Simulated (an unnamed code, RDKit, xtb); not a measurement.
**Isomers of C5H7F3, a sample narrowed down**

Which of a sample of isomers of C5H7F3 is the most stable in the gas at 298.15 K, and what are its properties? The sample is small against all isomers, and the most stable one of this formula need not be in it.

Plan: many cheap relaxations first (GFN2-xTB), then density-functional screening, relaxation at r2SCAN-D4/def2-SVP, vibrations (at GFN2-xTB) and a final energy. The numbers are computed, not measured.

### Step 1. Candidates

Isomers were taken from a list of plausible structures; this is a sample, not all of them. That gives 14 candidates.

| label | SMILES | spin |
| --- | --- | --- |
| c007 | C/C=C(\CF)C(F)F | singlet |
| c037 | CC/C(F)=C(/F)CF | singlet |
| c184 | FC(F)C[C@@H]1C[C@H]1F | singlet |
| c197 | C=C(F)C(F)(F)CC | singlet |
| c222 | CC(C)=CC(F)(F)F | singlet |
| c447 | FCC(F)(F)C1CC1 | singlet |
| c513 | C=C(CC)C(F)(F)F | singlet |
| c540 | F/C=C/CCC(F)F | singlet |
| c568 | FC(F)(F)C1CCC1 | singlet |
| c642 | C=CCC(F)(F)CF | singlet |
| c724 | C=C(C(F)F)[C@H](C)F | singlet |
| c770 | CCCC(F)=C(F)F | singlet |
| c904 | C=C[C@H](CF)C(F)F | singlet |
| c943 | C=CC(F)(CF)CF | singlet |

Candidates are built by distance geometry, with a force field where one applies, in up to four conformers (letters a to d).

### Step 2. Search with GFN2-xTB

All 43 starts are relaxed the same way. One of them, c222a (taken from a list of plausible isomers, embedded by distance geometry and MMFF94), in full:

The input, start.xyz:

```xyz
15
c222a
C     -2.305870     0.678658     0.851957
C     -0.905246     0.411435     0.445288
C      0.081948     0.223952     1.568891
C     -0.547316     0.401941    -0.898237
C      0.777227     0.047532    -1.501262
F      1.388953    -0.989190    -0.872559
F      0.652505    -0.284272    -2.763160
F      1.601365     1.099263    -1.433174
H     -3.036293     0.875037     0.013074
H     -2.700509    -0.087148     1.454576
H     -2.319284     1.650068     1.476795
H      0.053134     1.046802     2.269611
H     -0.177213    -0.724728     2.113482
H      1.093017     0.119221     1.199774
H     -1.337157     0.528819    -1.658293
```

Launch:

```
xtb start.xyz --gfn 2 --opt
```

The log of the run, cut to the lines that bear on the results:

```text
* xtb version 6.7.1
[...]
          :  # basis functions                  39          :
[...]
          :  # electrons                        48          :
[...]
          :  Hamiltonian                  GFN2-xTB          :
[...]
          :  net charge                          0          :
          :  unpaired electrons                  0          :
[...]
   *** convergence criteria satisfied after 10 iterations ***
[...]
   *** GEOMETRY OPTIMIZATION CONVERGED AFTER 13 ITERATIONS ***
[...]
   *** convergence criteria satisfied after 3 iterations ***
[...]
         ::                     SUMMARY                     ::
         :::::::::::::::::::::::::::::::::::::::::::::::::::::
         :: total energy             -28.467783264466 Eh    ::
         :: gradient norm              0.000527469810 Eh/a0 ::
         :: HOMO-LUMO gap              5.020351407852 eV    ::
         ::.................................................::
         :: SCC energy               -28.719950616720 Eh    ::
         :: -> isotropic ES            0.045813211514 Eh    ::
         :: -> anisotropic ES          0.000186865291 Eh    ::
         :: -> anisotropic XC         -0.010377425828 Eh    ::
         :: -> dispersion             -0.008873851156 Eh    ::
         :: repulsion energy           0.252167352254 Eh    ::
         :: add. restraining           0.000000000000 Eh    ::
         :: total charge              -0.000000000000 e     ::
         :::::::::::::::::::::::::::::::::::::::::::::::::::::
[...]
        24        2.0000           -0.4305977             -11.7172 (HOMO)
        25                         -0.2461031              -6.6968 (LUMO)
[...]
     #   Z          covCN         q      C6AA      α(0)
     1   6          3.762    -0.120    22.854     6.815
     2   6          2.939     0.050    26.889     8.505
     3   6          3.759    -0.119    22.832     6.812
     4   6          2.900    -0.107    30.691     9.083
     5   6          3.333     0.488    17.302     6.595
     6   9          0.791    -0.215    11.394     3.987
     7   9          0.792    -0.210    11.334     3.977
     8   9          0.791    -0.217    11.411     3.990
     9   1          0.925     0.054     2.270     2.356
    10   1          0.925     0.066     2.126     2.280
    11   1          0.925     0.066     2.133     2.284
    12   1          0.925     0.062     2.170     2.304
    13   1          0.925     0.068     2.105     2.269
    14   1          0.925     0.063     2.162     2.299
[...]
     #   Z sym  total        # sym  WBO       # sym  WBO       # sym  WBO
 ---------------------------------------------------------------------------
     1   6      3.994 --     2      1.033     9      0.984    10      0.966
                            11      0.965
     2   6      3.982 --     4      1.852     3      1.036     1      1.033
     3   6      3.993 --     2      1.036    14      0.981    12      0.970
                            13      0.958
     4   6      3.956 --     2      1.852     5      0.969    15      0.959
     5   6      3.820 --     4      0.969     7      0.951     6      0.936
                             8      0.933
     6   9      1.064 --     5      0.936
     7   9      1.070 --     5      0.951
     8   9      1.063 --     5      0.933
     9   1      0.997 --     1      0.984
    10   1      0.995 --     1      0.966
[...]
molecular dipole:
                 x           y           z       tot (Debye)
 q only:       -1.239       0.272       1.133
   full:       -1.289       0.276       1.131       4.413
molecular quadrupole (traceless):
[...]
          | TOTAL ENERGY              -28.467783264466 Eh   |
          | GRADIENT NORM               0.000527469810 Eh/α |
          | HOMO-LUMO GAP               5.020351407852 eV   |
           -------------------------------------------------
[...]
```

### Step 3. What the search left

43 of the 43 relaxations converged; 1 ended on a minimum already found. 42 distinct structures remain, the lowest 22 here:

| label | start | SMILES after | spin | energy (kcal/mol) |
| --- | --- | --- | --- | --- |
| c568a | drawn | FC(F)(F)C1CCC1 | singlet | 0.0 |
| c568b | drawn | FC(F)(F)C1CCC1 | singlet | 0.0 |
| c222a | drawn | CC(C)=CC(F)(F)F | singlet | 6.4 |
| c513a | drawn | C=C(CC)C(F)(F)F | singlet | 12.0 |
| c513b | drawn | C=C(CC)C(F)(F)F | singlet | 12.1 |
| c184d | drawn | FC(F)C[C@@H]1C[C@H]1F | singlet | 13.9 |
| c184c | drawn | FC(F)C[C@@H]1C[C@H]1F | singlet | 13.9 |
| c184b | drawn | FC(F)C[C@@H]1C[C@H]1F | singlet | 13.9 |
| c184a | drawn | FC(F)C[C@@H]1C[C@H]1F | singlet | 14.7 |
| c447a | drawn | FCC(F)(F)C1CC1 | singlet | 15.4 |
| c540a | drawn | F/C=C/CCC(F)F | singlet | 16.5 |
| c447c | drawn | FCC(F)(F)C1CC1 | singlet | 16.5 |
| c540c | drawn | F/C=C/CCC(F)F | singlet | 16.8 |
| c007a | drawn | C/C=C(\CF)C(F)F | singlet | 17.2 |
| c540b | drawn | F/C=C/CCC(F)F | singlet | 17.2 |
| c007b | drawn | C/C=C(\CF)C(F)F | singlet | 17.4 |
| c197a | drawn | C=C(F)C(F)(F)CC | singlet | 17.5 |
| c540d | drawn | F/C=C/CCC(F)F | singlet | 17.5 |
| c007c | drawn | C/C=C(\CF)C(F)F | singlet | 17.6 |
| c724c | drawn | C=C(C(F)F)[C@H](C)F | singlet | 18.0 |
| c724a | drawn | C=C(C(F)F)[C@H](C)F | singlet | 18.2 |
| c447b | drawn | FCC(F)(F)C1CC1 | singlet | 18.3 |

### Step 4. Screening with a density functional

A choice of the minima (the low ones first, few conformers of a pattern, up to a cap) and the lowest that fell apart get a single point at r2SCAN-D4/def2-SVP on the tight-binding geometry, and one at HF/STO-3G for comparison. The lowest singlets are also tried as triplets at the same geometry (label ending in t). Within 30 kcal/mol but not screened, among others: c184b, c184a, c540b, c540d, c007c, c447b, c197b, c724d, c724b, c770b and 16 more. The first, c568a:

The input, input.yaml:

```yaml
crystal:
  periodic: [false, false, false]
  atoms:
    - {symbol: C, position_ang: [1.032179, -0.115283, 0.781510]}
    - {symbol: C, position_ang: [0.047797, 0.378672, -0.253670]}
    - {symbol: C, position_ang: [0.672615, 0.959858, -1.534846]}
    - {symbol: C, position_ang: [-0.148955, 2.245135, -1.341977]}
    - {symbol: C, position_ang: [-0.591295, 1.746975, 0.043866]}
    - {symbol: F, position_ang: [1.977165, 0.789087, 1.080634]}
    - {symbol: F, position_ang: [1.682756, -1.220401, 0.377408]}
    - {symbol: F, position_ang: [0.432441, -0.431464, 1.942431]}
    - {symbol: H, position_ang: [-0.669908, -0.423819, -0.428509]}
    - {symbol: H, position_ang: [0.471339, 0.394852, -2.441508]}
    - {symbol: H, position_ang: [1.745950, 1.114750, -1.445188]}
    - {symbol: H, position_ang: [0.423905, 3.168630, -1.343602]}
    - {symbol: H, position_ang: [-0.972079, 2.336903, -2.046976]}
    - {symbol: H, position_ang: [-1.663004, 1.725013, 0.225443]}
    - {symbol: H, position_ang: [-0.103619, 2.267291, 0.865892]}
basis:
  gaussian: {orbitals: def2-SVP}
hamiltonian: {xc: r2scan, dispersion: d4}
scf: {lower_state_search: off}
```

Launch:

```
dft run input.yaml --threads 4 --pin off --max-ram 7830MiB --events-out events.jsonl --progress --plain --runs-dir runs
```

The log of the run, cut to the lines that bear on the results:

```text
Warning: RAYON_NUM_THREADS=4 ignored (pool sized by the plan → 4); use --threads N
Functional definition: r2SCAN
  name "r2SCAN"
[...]
1640 factors; their error is unknown
[...]
mean field -13432.91291023 eV, -493.6504442956 hartree, gradient 2.2e-6 eV, S^2 0.000000; 0 other end points of the search recorded, 0 dependent functions left out
reference -13432.91291903 eV, -493.6504446188 hartree; 32, 32 occupied and 115, 115 virtual orbitals, 1640 factors
Total energy: -13432.99784458 eV, -493.6535655752 hartree
Checks for a lower state left out: stability, starts, cluster_reference, orbital_swaps, neighbouring_geometries, increment
```

Run time: 2.2 s. Hardware: 4 threads of Arm Neoverse V1, shared host; peak memory 0.2 GiB.

Relative energies in kcal/mol, each column from its lowest structure that stays in one piece:

| label | SMILES | spin | GFN2-xTB | HF/STO-3G | r2SCAN-D4/def2-SVP |
| --- | --- | --- | --- | --- | --- |
| c222a | CC(C)=CC(F)(F)F | singlet | 6.4 | 18.9 | 0.0 |
| c513a | C=C(CC)C(F)(F)F | singlet | 12.0 | 22.0 | 2.1 |
| c513b | C=C(CC)C(F)(F)F | singlet | 12.1 | 21.6 | 3.2 |
| c568a | FC(F)(F)C1CCC1 | singlet | 0.0 | 0.0 | 3.3 |
| c568b | FC(F)(F)C1CCC1 | singlet | 0.0 | 0.4 | 3.3 |
| c197a | C=C(F)C(F)(F)CC | singlet | 17.5 | 29.1 | 14.0 |
| c724c | C=C(C(F)F)[C@H](C)F | singlet | 18.0 | 36.4 | 17.1 |
| c724a | C=C(C(F)F)[C@H](C)F | singlet | 18.2 | 36.7 | 18.4 |
| c540a | F/C=C/CCC(F)F | singlet | 16.5 | 32.4 | 18.5 |
| c447a | FCC(F)(F)C1CC1 | singlet | 15.4 | 31.8 | 19.4 |
| c540c | F/C=C/CCC(F)F | singlet | 16.8 | 33.2 | 19.4 |
| c007a | C/C=C(\CF)C(F)F | singlet | 17.2 | 37.1 | 20.2 |
| c007b | C/C=C(\CF)C(F)F | singlet | 17.4 | 37.2 | 20.7 |
| c447c | FCC(F)(F)C1CC1 | singlet | 16.5 | 34.3 | 21.3 |
| c184d | FC(F)C[C@@H]1C[C@H]1F | singlet | 13.9 | 31.2 | 23.4 |
| c184c | FC(F)C[C@@H]1C[C@H]1F | singlet | 13.9 | 31.2 | 23.5 |
| c222at | CC(C)=CC(F)(F)F | triplet | – | – | 92.6 |
| c513at | C=C(CC)C(F)(F)F | triplet | – | – | 99.7 |

Measured from c222a, GFN2-xTB misplaces c184c by 16 kcal/mol against r2SCAN-D4/def2-SVP, so minima dropped on its energies alone could hide the lowest isomer.

### Step 5. Third filter: density-functional geometries

6 candidates are relaxed at r2SCAN-D4/def2-SVP (chosen among the lowest in one piece, one conformer a pattern). The first, c222a:

The input, input.yaml:

```yaml
crystal:
  periodic: [false, false, false]
  atoms:
    - symbol: C
      position_ang: [-2.300239, 0.725812, 0.861109]
    - symbol: C
      position_ang: [-0.906907, 0.432699, 0.407683]
    - symbol: C
      position_ang: [0.094702, 0.255347, 1.501331]
    - symbol: C
      position_ang: [-0.621461, 0.325478, -0.888031]
    - symbol: C
      position_ang: [0.734759, 0.027006, -1.431283]
    - symbol: F
      position_ang: [1.259194, -1.128373, -0.971520]
    - symbol: F
      position_ang: [0.717314, -0.078663, -2.767852]
    - symbol: F
      position_ang: [1.652048, 0.976719, -1.145389]
    - symbol: H
      position_ang: [-2.986251, 0.802166, 0.022566]
    - symbol: H
      position_ang: [-2.644122, -0.061263, 1.530176]
    - symbol: H
      position_ang: [-2.318410, 1.661603, 1.417571]
    - symbol: H
      position_ang: [-0.017432, 1.047088, 2.239482]
    - symbol: H
      position_ang: [-0.086534, -0.694335, 2.004718]
    - symbol: H
      position_ang: [1.116485, 0.257995, 1.137201]
    - symbol: H
      position_ang: [-1.373885, 0.448110, -1.650999]
basis:
  gaussian: {orbitals: def2-SVP}
magnetization: {spin_polarized: false, initial_magnetization: 0}
hamiltonian: {xc: {name: r2SCAN}, dispersion: d4}
scf: {lower_state_search: off}
relax: {f_tol: 0.006}
```

Launch:

```
dft run input.yaml --threads 4 --pin off --max-ram 7830MiB --events-out events.jsonl --progress --plain --runs-dir runs
```

The log of the run, cut to the lines that bear on the results:

```text
Warning: RAYON_NUM_THREADS=4 ignored (pool sized by the plan → 4); use --threads N
[...]
[... 2 set-up lines as earlier in the session ...]
[...]
1640 factors; their error is unknown
[...]
mean field -13433.05538045 eV, -493.6556799797 hartree, gradient 9.1e-6 eV, S^2 0.000000; 0 other end points of the search recorded, 0 dependent functions left out
[...]
reference -13433.05538924 eV, -493.6556803027 hartree; 32, 32 occupied and 115, 115 virtual orbitals, 1640 factors
relax step   1: F+E_penalty+E_count = -13433.13976693 eV  Δ(F+E_penalty+E_count) = +0.000e0 eV  max|allowed force component| = 6.251e-1 eV/Å  Δτ_max = 0.0000 Å  (19 SCF iters, accepted)
[...]
relax step   5: F+E_penalty+E_count = -13433.18393386 eV  Δ(F+E_penalty+E_count) = +3.772e-4 eV  max|allowed force component| = 1.459e-1 eV/Å  Δτ_max = 0.1057 Å  (19 SCF iters, rejected (line search))
[...]
Atom 6 at     0.727213     0.003477    -2.790381 Å, force     0.000553     0.000119     0.002787 eV/Å
Atom 7 at     1.657524     0.984838    -1.095558 Å, force    -0.000160    -0.000833     0.000000 eV/Å
Atom 8 at    -3.003880     0.800863     0.011954 Å, force    -0.000517     0.000114     0.000077 eV/Å
Atom 9 at    -2.673279    -0.115742     1.511067 Å, force     0.000380     0.000766    -0.000356 eV/Å
Atom 10 at    -2.344771     1.619022     1.458777 Å, force     0.000164    -0.000138    -0.000521 eV/Å
Atom 11 at     0.131650     1.172931     2.122465 Å, force    -0.000326    -0.000648    -0.000865 eV/Å
Atom 12 at    -0.195762    -0.561480     2.177735 Å, force    -0.000268     0.000136    -0.000876 eV/Å
Atom 13 at     1.119533     0.056218     1.141448 Å, force    -0.000466    -0.000010     0.000471 eV/Å
Atom 14 at    -1.387869     0.441986    -1.664377 Å, force     0.000744    -0.000768     0.000732 eV/Å
Dipole moment:    -0.466675     0.101703     0.430521 e Å
Checks for a lower state left out: stability, starts, cluster_reference, orbital_swaps, neighbouring_geometries, increment
```

It took 37 s on 4 threads of Arm Neoverse V1, shared host; peak memory 0.21 GiB.

Energy change by step (eV): 0.0000, -0.0403, -0.0437, -0.0445, -0.0442, -0.0425, -0.0449, -0.0444, -0.0408, -0.0452, -0.0455, -0.0456, -0.0457, -0.0458, -0.0458, -0.0458.

After the run. Bond lengths: C1–C2 1.500 Å, C2–C3 1.500 Å, C2–C4 1.346 Å, C4–C5 1.494 Å, C5–F6 1.353 Å, C5–F7 1.344 Å, C5–F8 1.353 Å, C1–H9 1.099 Å, C1–H10 1.104 Å, C1–H11 1.104 Å, C3–H12 1.104 Å, C3–H13 1.104 Å, C3–H14 1.096 Å, C4–H15 1.094 Å. Some angles: C1–C2–C3 115.5°, C1–C2–C4 120.6°, C3–C2–C4 123.9°, C2–C4–C5 124.5°, C4–C5–F6 112.9°, C4–C5–F7 110.7°, C4–C5–F8 112.9°, F6–C5–F7 107.0°, F6–C5–F8 106.0°, F7–C5–F8 107.0°.

### Step 6. After refinement

| label | spin | r2SCAN-D4/def2-SVP (kcal/mol) | r2SCAN-D4/def2-SVP, relaxed (kcal/mol) | time |
| --- | --- | --- | --- | --- |
| c222a | singlet | 0.0 | 0.0 | 37 s |
| c513a | singlet | 2.1 | 2.0 | 14 s |
| c568a | singlet | 3.3 | 2.7 | 25 s |
| c197a | singlet | 14.0 | 12.7 | 27 s |
| c724c | singlet | 17.1 | 16.7 | 30 s |
| c540a | singlet | 18.5 | 18.4 | 18 s |

c222a: Bond lengths: C1–C2 1.500 Å, C2–C3 1.500 Å, C2–C4 1.346 Å, C4–C5 1.494 Å, C5–F6 1.353 Å, C5–F7 1.344 Å, C5–F8 1.353 Å, C1–H9 1.099 Å, C1–H10 1.104 Å, C1–H11 1.104 Å, C3–H12 1.104 Å, C3–H13 1.104 Å, C3–H14 1.096 Å, C4–H15 1.094 Å. Some angles: C1–C2–C3 115.5°, C1–C2–C4 120.6°, C3–C2–C4 123.9°, C2–C4–C5 124.5°, C4–C5–F6 112.9°, C4–C5–F7 110.7°, C4–C5–F8 112.9°, F6–C5–F7 107.0°, F6–C5–F8 106.0°, F7–C5–F8 107.0°.

c513a: Bond lengths: C1–C2 1.338 Å, C2–C3 1.505 Å, C3–C4 1.520 Å, C2–C5 1.506 Å, C5–F6 1.350 Å, C5–F7 1.340 Å, C5–F8 1.350 Å, C1–H9 1.093 Å, C1–H10 1.092 Å, C3–H11 1.106 Å, C3–H12 1.106 Å, C4–H13 1.100 Å, C4–H14 1.102 Å, C4–H15 1.102 Å. Some angles: C1–C2–C3 126.2°, C1–C2–C5 119.8°, C3–C2–C5 114.0°, C2–C3–C4 115.3°, C2–C5–F6 110.9°, C2–C5–F7 113.5°, C2–C5–F8 111.0°, F6–C5–F7 107.3°, F6–C5–F8 106.5°, F7–C5–F8 107.3°.

c568a: Bond lengths: C1–C2 1.501 Å, C2–C3 1.546 Å, C3–C4 1.547 Å, C2–C5 1.546 Å, C4–C5 1.547 Å, C1–F6 1.349 Å, C1–F7 1.346 Å, C1–F8 1.346 Å, C2–H9 1.102 Å, C3–H10 1.100 Å, C3–H11 1.101 Å, C4–H12 1.101 Å, C4–H13 1.102 Å, C5–H14 1.100 Å, C5–H15 1.101 Å. Some angles: C1–C2–C3 118.0°, C1–C2–C5 118.1°, C3–C2–C5 88.8°, C2–C1–F6 111.9°, C2–C1–F7 111.5°, C2–C1–F8 111.5°, F6–C1–F7 107.0°, F6–C1–F8 107.0°, F7–C1–F8 107.6°, C2–C3–C4 88.1°.

c197a: Bond lengths: C1–C2 1.329 Å, C2–C3 1.508 Å, C3–C4 1.516 Å, C4–C5 1.523 Å, C2–F6 1.341 Å, C3–F7 1.366 Å, C3–F8 1.373 Å, C1–H9 1.092 Å, C1–H10 1.090 Å, C4–H11 1.103 Å, C4–H12 1.102 Å, C5–H13 1.100 Å, C5–H14 1.100 Å, C5–H15 1.100 Å. Some angles: C1–C2–C3 126.9°, C1–C2–F6 122.3°, C3–C2–F6 110.9°, C2–C3–C4 114.3°, C2–C3–F7 108.6°, C2–C3–F8 107.8°, C4–C3–F7 110.0°, C4–C3–F8 109.2°, F7–C3–F8 106.7°, C3–C4–C5 112.3°.

### Step 7. Are they minima? Harmonic frequencies

The lowest few in one piece go on as finalists (c197a, c724c, c540a drop out). In this search the thermal terms come from GFN2-xTB at its own nearest minimum. The first, c222a:

The input, start.xyz:

```xyz
15
c222a
C     -2.308916     0.694824     0.856467
C     -0.905660     0.415386     0.407151
C      0.105583     0.259153     1.504285
C     -0.612118     0.318774    -0.902991
C      0.751456     0.043916    -1.446772
F      1.258557    -1.136778    -1.024508
F      0.727213     0.003477    -2.790381
F      1.657524     0.984838    -1.095558
H     -3.003880     0.800863     0.011954
H     -2.673279    -0.115742     1.511067
H     -2.344771     1.619022     1.458777
H      0.131650     1.172931     2.122465
H     -0.195762    -0.561480     2.177735
H      1.119533     0.056218     1.141448
H     -1.387869     0.441986    -1.664377
```

Launch:

```
xtb start.xyz --gfn 2 --ohess tight
```

The log of the run, cut to the lines that bear on the results:

```text
* xtb version 6.7.1
[...]
          :  # basis functions                  39          :
[...]
          :  # electrons                        48          :
[...]
          :  Hamiltonian                  GFN2-xTB          :
[...]
          :  net charge                          0          :
          :  unpaired electrons                  0          :
[...]
   *** convergence criteria satisfied after 10 iterations ***
[...]
   *** GEOMETRY OPTIMIZATION CONVERGED AFTER 5 ITERATIONS ***
[...]
   *** convergence criteria satisfied after 3 iterations ***
[...]
         ::                     SUMMARY                     ::
         :::::::::::::::::::::::::::::::::::::::::::::::::::::
         :: total energy             -28.467770074857 Eh    ::
         :: gradient norm              0.000114407274 Eh/a0 ::
         :: HOMO-LUMO gap              5.029342206196 eV    ::
         ::.................................................::
         :: SCC energy               -28.719942980917 Eh    ::
         :: -> isotropic ES            0.045823825506 Eh    ::
         :: -> anisotropic ES          0.000232548245 Eh    ::
         :: -> anisotropic XC         -0.010363087832 Eh    ::
         :: -> dispersion             -0.008867902140 Eh    ::
         :: repulsion energy           0.252172906061 Eh    ::
         :: add. restraining           0.000000000000 Eh    ::
         :: total charge              -0.000000000000 e     ::
         :::::::::::::::::::::::::::::::::::::::::::::::::::::
[...]
        24        2.0000           -0.4310239             -11.7288 (HOMO)
        25                         -0.2461990              -6.6994 (LUMO)
[...]
molecular dipole:
                 x           y           z       tot (Debye)
 q only:       -1.240       0.270       1.138
   full:       -1.290       0.280       1.137       4.429
molecular quadrupole (traceless):
[...]
          | TOTAL ENERGY              -28.467770074858 Eh   |
          | TOTAL ENTHALPY            -28.348659867644 Eh   |
          | TOTAL FREE ENERGY         -28.391051481830 Eh   |
          | GRADIENT NORM               0.000114323153 Eh/α |
[...]
```

### Step 8. Zero-point energy and free-energy terms

As xtb prints them, at 298.15 K, with its own treatment of low modes:

| label | SMILES | spin | lowest mode (cm⁻¹) | zero-point (kcal/mol) | G − E (kcal/mol) |
| --- | --- | --- | --- | --- | --- |
| c222a | CC(C)=CC(F)(F)F | singlet | 41i | 68.9 | 48.1 |
| c513a | C=C(CC)C(F)(F)F | singlet | 37 | 69.5 | 48.5 |
| c568a | FC(F)(F)C1CCC1 | singlet | 50 | 71.2 | 50.6 |

c222a keeps an imaginary mode, a small one that points to a nearly free motion; the harmonic terms are rough for it.

(Part 1 of 2 ends here.)
